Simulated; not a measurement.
A first try at a single point from an input written key by key of CH5GeNSe, SMILES C1[NH][GeH2][Se]1, using the program's Python interface.

`ch5gense.py`
```python
# -*- coding: utf-8 -*-
import dft
import numpy as np

deck = {
    "crystal": {
        "periodic": [False, False, False],
        "atoms": [
            {"symbol": "C", "position_ang": [-0.3606, 0.8313, -0.7429]},
            {"symbol": "N", "position_ang": [0.8451, 0.2228, -0.341]},
            {"symbol": "Ge", "position_ang": [0.1035, -1.1372, 0.6801]},
            {"symbol": "Se", "position_ang": [-1.7853, -0.1424, 0.1065]},
            {"symbol": "H", "position_ang": [-0.512, 0.8108, -1.8756]},
            {"symbol": "H", "position_ang": [-0.4434, 1.9544, -0.4282]},
            {"symbol": "H", "position_ang": [1.3749, 0.8671, 0.3237]},
            {"symbol": "H", "position_ang": [0.3791, -2.5073, 0.0236]},
            {"symbol": "H", "position_ang": [0.4873, -0.9459, 2.2366]},
        ],
    },
    "basis": {"gaussian": "def2-SVP"},
    "hamiltonian": {"xc": {"name": "wB97X"}},
    "output": {"forces": True},
}
session = dft.Session.from_dict(deck)
report = session.plan(threads=1).execute().report

for key in ("converged", "free_energy_ev", "reference_energy_ev", "n_frozen", "n_occupied", "n_virtual"):
    print(f"{key:22s} {report[key]}")
symbols = ["C", "N", "Ge", "Se", "H", "H", "H", "H", "H"]

forces = np.array(report["forces_ev_ang"])
print("largest force", round(float(np.linalg.norm(forces, axis=1).max()), 4), "eV/A, rms", round(float(np.sqrt((forces ** 2).mean())), 4))
charges = report["charge_distribution"]
print("dipole moment", round(4.803205 * float(np.linalg.norm(charges["dipole_moment_e_ang"])), 3), "D")
print("Mulliken:", [(s, round(q, 3)) for s, q in zip(symbols, charges["mulliken_charges_e"])])
```

Running `python ch5gense.py` prints:
```text
Traceback (most recent call last):
  File "ch5gense.py", line 24, in <module>
    session = dft.Session.from_dict(deck)
dft.RefusalError: basis.gaussian: expected a mapping; given the str 'def2-SVP'
```

Why does it end like this?

The fault: basis as plain word. Mended:

```diff
--- before
+++ after
@@ -19,3 +19,3 @@
     },
-    "basis": {"gaussian": "def2-SVP"},
+    "basis": {"gaussian": {"orbitals": "def2-SVP"}},
     "hamiltonian": {"xc": {"name": "wB97X"}},
```

The mended script runs so:

```console
$ python ch5gense.py
converged              True
free_energy_ev         -124460.08087098501
reference_energy_ev    -124460.08087098501
n_frozen               0
n_occupied             [42, 42]
n_virtual              [75, 75]
largest force 4.219 eV/A, rms 1.4376
dipole moment 1.352 D
Mulliken: [('C', -0.002), ('N', -0.398), ('Ge', 0.46), ('Se', -0.195), ('H', 0.075), ('H', 0.07), ('H', 0.144), ('H', -0.073), ('H', -0.082)]
```

Caveats:
- Total energies depend on the basis set; only differences at equal settings carry meaning.
- The geometry is a force-field or estimated start, not a minimum of this method, and the basis set is short of its limit.
- The whole script took 8.4 s on 1 thread of Intel(R) Xeon(R) 6975P-C (Granite Rapids), on a shared host, peak memory 0.43 GiB.

(A comment or docstring line of the script was reworded after the run, the code is as it ran; lines on the test bed's own set-up are left out of the output.)
